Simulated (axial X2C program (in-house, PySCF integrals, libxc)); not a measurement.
# All-electron X2C curves of AsO, part 2 of 2

Computed with an in-house X2C program for linear molecules on PySCF integrals; all-electron X2C, As dyall-cv3z, O dyall-av3z. The steps go on from the part before.

**8. PBE0, 2c**

State followed: Ω = 1/2 (excess of +ω over −ω: ω = 1/2). The scan is laid around 1.616 Å, a first estimate of the minimum, and this SCF restarts from the orbitals of the search.

The SCF at the reference distance of 1.616 Å:

```text
two-component X2C + atomic mean field  PBE0
basis functions 157  fitting functions 872  grid points 5075
iter        total energy     max residual
   1      -2335.018162161     2.07e-05
   2      -2335.018162172     2.07e-05
   3      -2335.018162175     2.14e-05
   4      -2335.018162180     8.68e-06
   5      -2335.018162182     4.12e-06
   6      -2335.018162183     1.47e-06
converged
one-electron -3419.84457997  Coulomb 1091.75147449  exact exchange -22.69221137  xc functional -69.87336194  nuclear repulsion 86.44974238  atomic mean-field constant -0.80922576
```

Along the bond, energies from the lowest point:

| R (Å) | E (eV) | μ (D) | HOMO (eV) | LUMO (eV) | iterations |
| --- | --- | --- | --- | --- | --- |
| 1.406 | 1.6395 | -1.79 | -5.13 | -2.89 | 13 |
| 1.471 | 0.6751 | -2.10 | -5.37 | -3.11 | 13 |
| 1.519 | 0.2653 | -2.31 | -5.55 | -3.28 | 13 |
| 1.567 | 0.0554 | -2.52 | -5.72 | -3.44 | 13 |
| 1.616 | 0.0000 | -2.72 | -5.89 | -3.60 | 6 |
| 1.673 | 0.0827 | -2.94 | -6.08 | -3.78 | 14 |
| 1.729 | 0.2813 | -3.15 | -6.25 | -3.95 | 14 |
| 1.802 | 0.6540 | -3.40 | -6.47 | -4.16 | 16 |
| 1.891 | 1.2096 | -3.57 | -6.68 | -4.24 | 22 |
| 2.020 | 1.9687 | -3.35 | -6.88 | -4.00 | 49 |

Dipoles are positive if O is the positive end.

Outer spinors at the reference distance:

```
   ω  occupied  ε (eV)             atomic character  λ mixture
-1/2       yes  -27.48   69% O s, 10% As s, 9% As p     100% σ
 1/2       yes  -27.05  68% O s, 10% As s, 10% As p     100% σ
-1/2       yes  -16.32   51% As s, 27% O p, 11% O s     100% σ
 1/2       yes  -15.47   48% As s, 31% O p, 11% O s     100% σ
 1/2       yes  -10.78   73% O p, 22% As p, 2% As d     100% π
-1/2       yes  -10.43  55% O p, 27% As p, 10% As s     100% σ
-3/2       yes  -10.11   72% O p, 23% As p, 3% As d     100% π
 1/2       yes  -10.07  52% O p, 28% As p, 13% As s     100% σ
-1/2       yes   -9.74   73% O p, 21% As p, 3% As d     100% π
 3/2       yes   -9.71   74% O p, 20% As p, 3% As d     100% π
 1/2       yes   -5.89   63% As p, 21% O p, 8% As d     100% π
-3/2        no   -3.60   62% As p, 22% O p, 8% As d     100% π
-1/2        no   -2.86   64% As p, 20% O p, 8% As d     100% π
 3/2        no   -2.73   65% As p, 19% O p, 8% As d     100% π
-1/2        no    0.21  55% As p, 22% As d, 12% O p     100% σ
```

PBE0 fields in the half plane through the axis: z from -2.4 to 3.9 Å across, distance from the axis 0.15 to 2.25 Å upwards; As lies at z = 0 and O at z = 1.616 Å; the ELF is damped to zero where the density is low.

log10 density (e/bohr³). Ten even steps from ' ' (-5.42 ) to '@' (1.40 ):
```
....::::::--------------::::::::::......    
..::::------========------------::::......  
..::----======================------::::..  
::::--======++++++++++++==========----::....
::----====++++++**++++++++++++++====--::::..
::--====++++********************++====--::..
::--====++****##%%##****######****++==--::..
::--==++++**##%%@@@@######%%%%##**++==--::::
```

ELF. Ten even steps from ' ' (0.00 ) to '@' (0.88 ):
```
          ::::--::..                        
      ..--==****++--..                      
    ..--++##%%%%##++::..........            
    ::==##%%@@@@%%**==::::------::..        
    ::**%%@@@@%%##**====++**##**++::..      
  ..--##@@@@##--::::--++##%%@@%%##==::      
  ..==##@@%%::--**--..##@@@@@@@@@@**--..    
  ..==##@@**::%%::%%..##%%....@@@@##--..    
```

Re = 1.612 Å, ωe = 1025 cm⁻¹, ωexe = 3.63 cm⁻¹, Be = 0.492 cm⁻¹, De = 4.76 eV, μ = -2.70 D.

**9. HF, 2c**

Output at 1.616 Å:

```text
two-component X2C + atomic mean field  HF
basis functions 157  fitting functions 872  grid points 5075
iter        total energy     max residual
   1      -2333.221434362     2.45e-01
   2      -2333.248109871     7.77e-03
   3      -2333.249019781     6.99e-03
   4      -2333.249488203     3.05e-03
   5      -2333.249603755     1.24e-03
   6      -2333.249629543     8.28e-04
   7      -2333.249650423     6.20e-04
   8      -2333.249667635     7.33e-04
   9      -2333.249680659     7.59e-04
  10      -2333.249683128     7.62e-04
  11      -2333.249583005     6.42e-04
  12      -2333.249468308     6.37e-04
  13      -2333.249618106     8.84e-04
  14      -2333.249716432     1.03e-03
  15      -2333.249001069     2.98e-03
  16      -2333.249613231     1.06e-03
  17      -2333.249509961     1.20e-03
  18      -2333.249514572     1.17e-03
  19      -2333.249495310     1.22e-03
  20      -2333.249511705     1.18e-03
  21      -2333.249511327     1.18e-03
  22      -2333.249497463     1.19e-03
  23      -2333.221434362     2.64e-01
  24      -2333.248112057     1.06e-02
  25      -2333.248984880     1.65e-02
  26      -2333.249573973     4.13e-03
  27      -2333.249619831     1.38e-03
  28      -2333.249646990     1.89e-03
  29      -2333.249667409     1.02e-03
  30      -2333.249694882     1.28e-03
  31      -2333.249763125     2.03e-03
  32      -2333.250060191     7.69e-03
  33      -2333.250110162     1.19e-02
  34      -2333.250562877     1.14e-02
  35      -2333.252786689     1.36e-02
  36      -2333.253796555     1.33e-02
  37      -2333.254502976     2.81e-03
  38      -2333.254653261     1.38e-03
  39      -2333.254683387     7.59e-04
  40      -2333.254690720     1.14e-04
  41      -2333.254691043     5.94e-05
  42      -2333.254691133     2.12e-05
  43      -2333.254691140     1.08e-05
  44      -2333.254691143     3.80e-06
  45      -2333.254691143     2.43e-06
converged
one-electron -3419.90167121  Coulomb 1091.96256910  exact exchange -90.95610565  xc functional 0.00000000  nuclear repulsion 86.44974238  atomic mean-field constant -0.80922576
```

No constants are quoted: the solution changes its character somewhere along the scan, so the fit is set aside.

**10. PW91, 2c**

Output at 1.616 Å:

```text
two-component X2C + atomic mean field  PW91
basis functions 157  fitting functions 872  grid points 5075
iter        total energy     max residual
   1      -2335.549647815     7.78e-02
   2      -2335.552146709     1.64e-02
   3      -2335.516168963     6.75e-02
   4      -2335.554049967     6.12e-03
   5      -2335.554355369     2.05e-03
   6      -2335.554385577     5.00e-04
   7      -2335.554387508     4.18e-05
   8      -2335.554387523     5.91e-06
   9      -2335.554387524     4.42e-06
converged
one-electron -3419.79019794  Coulomb 1091.67741023  exact exchange 0.00000000  xc functional -93.08211643  nuclear repulsion 86.44974238  atomic mean-field constant -0.80922576
```

Re = 1.639 Å, ωe = 948 cm⁻¹, ωexe = 4.02 cm⁻¹, Be = 0.4759 cm⁻¹, De = 5.58 eV, μ = -2.54 D.

**11. Correlated methods, 2c**

Correlated methods: 11 electrons correlated (frozen shells, counted by type: As 3 s, 2 p, 1 d; O 1 s), 231 virtual spinors in MP2, 90 natural virtuals in coupled cluster.

Output of the correlated part at 1.616 Å:

```text
correlated 11  virtual 231  natural virtual 90  E(MP2) -0.330051321  MP2 remainder -0.012214531
iter   CCSD correlation   residual
   1     -0.320011675   1.65e-01
   2     -0.334002436   9.45e-02
   3     -0.345529533   6.61e-02
   4     -0.352003742   3.99e-02
   5     -0.354446324   1.78e-02
   6     -0.355425364   7.60e-03
   7     -0.355553714   2.91e-03
   8     -0.355617193   1.46e-03
   9     -0.355554826   7.48e-04
  10     -0.355584851   3.64e-04
  11     -0.355578214   1.57e-04
  12     -0.355578807   8.43e-05
  13     -0.355576123   4.50e-05
  14     -0.355574417   1.98e-05
  15     -0.355573976   7.19e-06
  16     -0.355573763   2.89e-06
  17     -0.355573643   1.46e-06
  18     -0.355573612   7.38e-07
  19     -0.355573566   2.99e-07
  20     -0.355573560   1.39e-07
(T) -0.018037215  T1 0.1271  D1 0.3400  max T2 0.114
```

MP2: No constants are quoted: the reference changes its character somewhere along the scan, so the fit is set aside.

CCSD: No constants are quoted: the reference changes its character somewhere along the scan, so the fit is set aside.

CCSD(T): No constants are quoted: the reference changes its character somewhere along the scan, so the fit is set aside.

**12. A higher determinant, 2c**

State: Ω = 3/2 (excess of +ω over −ω: ω = 3/2).

Output at the reference distance:

```text
two-component X2C + atomic mean field  PBE0
basis functions 157  fitting functions 872  grid points 5075
iter        total energy     max residual
   1      -2335.013216679     2.42e-05
   2      -2335.013216696     2.12e-05
   3      -2335.013216700     2.74e-05
   4      -2335.013216709     8.09e-06
   5      -2335.013216712     2.66e-06
   6      -2335.013216712     1.17e-06
converged
one-electron -3419.75975710  Coulomb 1091.66875992  exact exchange -22.69149727  xc functional -69.87123888  nuclear repulsion 86.44974238  atomic mean-field constant -0.80922576
```

| R (Å) | E above the lowest PBE0 point (eV) |
| --- | --- |
| 1.406 | 1.761 |
| 1.471 | 0.802 |
| 1.519 | 0.395 |
| 1.567 | 0.188 |
| 1.616 | 0.135 |
| 1.673 | 0.219 |
| 1.729 | 0.418 |
| 1.802 | 0.787 |
| 1.891 | 1.315 |

Re = 1.612 Å, ωe = 1024 cm⁻¹, Be = 0.4924 cm⁻¹, μ = -2.64 D. Te = 0.13 eV.

**13. The 2c curves together**

Energy (eV) of the followed determinant, 2c, from each level's lowest point:

| R (Å) | PBE0 | HF (jumps) | MP2 (its reference jumps) | CCSD (its reference jumps) | CCSD(T) (its reference jumps) | PW91 |
| --- | --- | --- | --- | --- | --- | --- |
| 1.406 | 1.640 | 1.416 | 1.537 | n/a | n/a | 1.893 |
| 1.471 | 0.675 | 0.559 | 0.479 | 0.660 | 0.695 | 0.855 |
| 1.519 | 0.265 | 0.240 | 0.000 | 0.229 | 0.235 | 0.387 |
| 1.567 | 0.055 | 0.121 | 0.155 | 0.024 | 0.022 | 0.117 |
| 1.616 | 0.000 | 0.035 | 0.739 | 0.000 | 0.000 | 0.000 |
| 1.673 | 0.083 | 0.000 | 1.052 | 0.103 | 0.093 | 0.010 |
| 1.729 | 0.281 | 0.034 | 1.289 | 0.313 | 0.296 | 0.136 |
| 1.802 | 0.654 | 0.159 | 1.567 | 0.677 | 0.666 | 0.417 |
| 1.891 | 1.210 | 0.398 | 1.907 | n/a | n/a | 0.873 |
| 2.020 | 1.969 | 0.818 | 2.472 | n/a | n/a | 1.644 |


**14. What came out**

What follows sums up all 2 parts.

Lowest determinant that the search found at its distance, spin-free: M_S = 1/2, Λ = 1 (beyond closed shells: π+α).

Lowest determinant that the search found at its distance, 2c: Ω = 1/2 (excess of +ω over −ω: ω = 1/2).

| Hamiltonian | level | Re (Å) | ωe (cm⁻¹) | De (eV) | μ (D) |
| --- | --- | --- | --- | --- | --- |
| spin-free | PBE0 | 1.612 | 1025 | 4.70 | -2.67 |
| spin-free | PW91 | 1.639 | 949 | 5.52 | -2.51 |
| 2c | PBE0 | 1.612 | 1025 | 4.76 | -2.70 |
| 2c | PW91 | 1.639 | 948 | 5.58 | -2.54 |

Dipoles are positive if O is the positive end. No constants: spin-free HF (the solution changes its character somewhere along the scan, so the fit is set aside); spin-free MP2 (the reference changes its character somewhere along the scan, so the fit is set aside); spin-free CCSD (the reference changes its character somewhere along the scan, so the fit is set aside); spin-free CCSD(T) (the reference changes its character somewhere along the scan, so the fit is set aside); 2c HF (the solution changes its character somewhere along the scan, so the fit is set aside); 2c MP2 (the reference changes its character somewhere along the scan, so the fit is set aside); 2c CCSD (the reference changes its character somewhere along the scan, so the fit is set aside); 2c CCSD(T) (the reference changes its character somewhere along the scan, so the fit is set aside).


In words: At PBE0, going from spin-free to two-component changes Re by +1 mÅ, ωe by 0.0 %; the spin-free picture holds up (part of it comes from the scalar share of the two-electron terms). De moves by +0.06 eV; both De rest on single-determinant atoms, which can miss part of an open shell's spin–orbit lowering.

De refers to As + O, each in the lowest determinant found, which need not be this curve's own limit. The state is a single determinant with fixed occupations, the lowest that a limited PBE0 search found. De is counted from the lowest determinant-based energies of the atoms at the same level, without counterpoise correction. Density functionals use the spin component along the axis (collinear). The spin-free determinant is spin-contaminated at some levels.

Cost: 12 timed runs behind this (inputs of 2 atoms) needed 2.4 to 49 s of wall time each (median 4.9 s), on one thread of Intel Xeon at 2.3 GHz. The hosts were shared, so the times are rough.
